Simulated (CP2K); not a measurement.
**PM3 run of C2H7FInN (SMILES C[NH][In]([CH3])[F])**

What is the vertical ionisation energy of C2H7FInN at PM3? 

The calculation is run with CP2K 2026.2.

5 further runs of the same task are left out: 3 that didn't finish, 2 set aside as unsound or not needed.

## Step 1: The molecule

C2H7FInN: 12 atoms, total charge 0, spin state singlet. As SMILES, `C[NH][In]([CH3])[F]`. Geometry: a GFN2-xTB relaxation, a rough one for these elements and not checked as a minimum. This is one conformer, not always the lowest.

Bond lengths: C1–N2 1.453 Å, N2–In3 2.105 Å, In3–C4 2.243 Å, In3–F5 1.987 Å, C1–H6 1.098 Å, C1–H7 1.091 Å, C1–H8 1.095 Å, N2–H9 1.019 Å, C4–H10 1.084 Å, C4–H11 1.085 Å, C4–H12 1.085 Å. Some angles: C1–N2–In3 121.3°, N2–In3–C4 143.2°, N2–In3–F5 103.9°, C4–In3–F5 111.4°, C1–N2–H9 109.7°, In3–N2–H9 105.3°, N2–C1–H6 114.4°, N2–C1–H7 109.2°, N2–C1–H8 108.5°, In3–C4–H10 104.9°.

## Step 2: A single-point energy at PM3

Contents of molecule.xyz:

```xyz
12

C     -1.762210    -0.051090     1.430430
N     -0.472880     0.616760     1.388440
In     0.757200     0.513800    -0.317030
C      1.537640    -0.887380    -1.885720
F      1.837960     2.178610    -0.228960
H     -2.534470     0.412280     0.802220
H     -1.637880    -1.090600     1.121880
H     -2.122090    -0.048080     2.464430
H     -0.595780     1.611160     1.571630
H      2.382440    -0.370270    -2.326960
H      0.763160    -1.078490    -2.621160
H      1.846910    -1.806710    -1.399190
```

Contents of qs.inp:

```
&global
 project_name qs
 run_type ENERGY
 print_level MEDIUM
&end global

&force_eval
 method QUICKSTEP
 &dft
  charge 0
  multiplicity 1
  ! Quickstep
  &qs
   method PM3
   eps_default 1.0E-10
   &se
    &coulomb
     cutoff [angstrom] 50
     rc_range [angstrom] 0
    &end coulomb
    &exchange
     cutoff [angstrom] 50
     rc_range [angstrom] 0
    &end exchange
   &end se
  &end qs
  ! cluster boundary conditions
  &poisson
   periodic NONE
   poisson_solver ANALYTIC
  &end poisson
  ! self-consistent field
  &scf
   scf_guess ATOMIC
   eps_scf 1.0E-07
   max_scf 50
   &ot ON
    minimizer CG
    preconditioner FULL_ALL
   &end ot
   &outer_scf
    eps_scf 1.0E-07
    max_scf 10
   &end outer_scf
  &end scf
  ! extra output
  &print
   &moments
    periodic F
    reference COM
    max_moment 1
   &end moments
   &mo_cubes
    nlumo 1
    nhomo -1
    write_cube F
   &end mo_cubes
   &hirshfeld OFF
   &end hirshfeld
  &end print
 &end dft
 &subsys
  ! box in angstrom
  &cell
   abc [angstrom] 20.9 20 21.1
   periodic NONE
  &end cell
  &topology
   coord_file_name molecule.xyz
   coord_file_format XYZ
   &center_coordinates
   &end center_coordinates
  &end topology
 &end subsys
&end force_eval
```

Run with:

```
OMP_NUM_THREADS=1 cp2k.psmp -i qs.inp > qs.out 2>&1
```

The program printed:

```text
CP2K| version string:                                       CP2K version 2026.2
[...]
 GLOBAL| Method name                                                        CP2K
[...]
 GLOBAL| Run type                                                         ENERGY
[...]
                             - Atoms:                                         12
[...]
                             - Spherical basis functions:                     27
[...]
 Number of electrons:                                                         30
[...]
     1 OT CG       0.15E+00    0.0     0.33744657       -31.4406604285 -3.14E+01
[...]
     6 OT CG       0.42E+00    0.0     0.00000005       -36.8141055822 -1.87E-12
  *** SCF run converged in     6 steps ***
  Core-core repulsion energy [eV]:                           1799.34058564970815
  Core Hamiltonian energy [eV]:                             -1605.79503016729359
  Two-electron integral energy [eV]:                        -2390.61662762988635
  Electronic energy [eV]:                                   -2801.10334398223677
  Total energy [eV]:                                        -1001.76275833252873
  Atomic reference energy [eV]:                               999.94995863479153
  Heat of formation [kcal/mol]:                               -41.80415745145752
[...]
 SE_DIPOLE| Moment [Debye]          2.74126837       2.37966711      -0.00015063
 SE_DIPOLE| Derivative [a.u.]       0.00000000       0.00000000       0.00000000
 *** WARNING in qs_scf_post_se.F:140 :: Printing of MO cube files not ***
 *** implemented for Semi-Empirical method.                           ***
 ENERGY| Total FORCE_EVAL ( QS ) energy [hartree]            -36.814105582181355
[...]
```

Wall time 2.1 s (1 thread of Intel Xeon Platinum 8259CL at 2.50GHz (Skylake/Cascade Lake), shared host); peak memory 0.19 GiB.

## Step 3: The doublet cation

molecule.xyz is that of step 2.

Contents of qs.inp:

```
&GLOBAL
   PROJECT qs
   RUN_TYPE ENERGY
   PRINT_LEVEL MEDIUM
&END

&FORCE_EVAL
   METHOD QUICKSTEP
   &DFT
      CHARGE 1
      MULTIPLICITY 2
      UKS T
      &QS
         METHOD PM3
         EPS_DEFAULT 1.0E-10
         &SE
            &COULOMB
               CUTOFF [angstrom] 50
               RC_RANGE [angstrom] 0
            &END
            &EXCHANGE
               CUTOFF [angstrom] 50
               RC_RANGE [angstrom] 0
            &END
         &END
      &END
      ! isolated system
      &POISSON
         PERIODIC NONE
         POISSON_SOLVER ANALYTIC
      &END
      &SCF
         SCF_GUESS ATOMIC
         EPS_SCF 1.0E-07
         MAX_SCF 150
         ADDED_MOS 8
         &DIAGONALIZATION
            ALGORITHM STANDARD
         &END
         &MIXING
            METHOD DIRECT_P_MIXING
            ALPHA 0.4
         &END
      &END
      ! extra output
      &PRINT
         &MOMENTS
            PERIODIC F
            REFERENCE COM
            MAX_MOMENT 1
         &END
         &MO ON
            ENERGIES T
            OCCUPATION_NUMBERS T
            NDIGITS 6
            &EACH
               QS_SCF 0
            &END
            ADD_LAST NUMERIC
         &END
         &HIRSHFELD OFF
         &END
      &END
   &END
   &SUBSYS
      ! vacuum box
      &CELL
         ABC 20.9 20 21.1
         PERIODIC NONE
      &END
      &TOPOLOGY
         COORD_FILE_NAME molecule.xyz
         COORD_FILE_FORMAT XYZ
         &CENTER_COORDINATES
         &END
      &END
   &END
&END
```

Run with:

```
OMP_NUM_THREADS=1 cp2k.psmp -i qs.inp > qs.out 2>&1
```

The program printed:

```text
CP2K| version string:                                       CP2K version 2026.2
[...]
 GLOBAL| Method name                                                        CP2K
[...]
 GLOBAL| Run type                                                         ENERGY
[...]
                             - Atoms:                                         12
[...]
                             - Spherical basis functions:                     27
[...]
 Number of electrons:                                                         15
[...]
     1 P_Mix/Diag. 0.40E+00    0.0     0.42514454       -29.7163016342 -2.97E+01
[...]
    30 DIIS/Diag.  0.89E-07    0.0     0.00000006       -36.4878049109 -1.99E-13
  *** SCF run converged in    30 steps ***
  Core-core repulsion energy [eV]:                           1799.34058564970815
  Core Hamiltonian energy [eV]:                             -1576.10208633913658
  Two-electron integral energy [eV]:                        -2432.24432964654125
  Electronic energy [eV]:                                   -2792.22425116240674
  Total energy [eV]:                                         -992.88366551269905
  Atomic reference energy [eV]:                               999.94995863479153
  Heat of formation [kcal/mol]:                               162.95260344693628
[...]
 SE_DIPOLE| Moment [Debye]          5.65043360       3.16115935      -2.81906596
 SE_DIPOLE| Derivative [a.u.]       0.00000000       0.00000000       0.00000000
 ENERGY| Total FORCE_EVAL ( QS ) energy [hartree]            -36.487804910865428
[...]
```

Run time: 1.2 s. Hardware: 1 thread of Intel Xeon Platinum 8259CL at 2.50GHz (Skylake/Cascade Lake), shared host; peak memory 0.19 GiB.

## Step 4: What came out

At PM3:

| quantity | value |
| --- | --- |
| singlet C2H7FInN: total energy | -36.81411 Eh |
| singlet C2H7FInN: dipole moment | 3.63 D |
| singlet C2H7FInN: heat of formation | -41.8 kcal/mol |
| doublet cation: total energy | -36.48780 Eh |
| doublet cation: HOMO energy (highest over α and β) | -15.72 eV |
| doublet cation: LUMO energy (lowest over α and β) | -8.53 eV |
| doublet cation: heat of formation | 163.0 kcal/mol |
| vertical ionisation energy (to the doublet cation) | 8.879 eV |

In words: The vertical ionisation energy comes to 8.88 eV (857 kJ/mol).
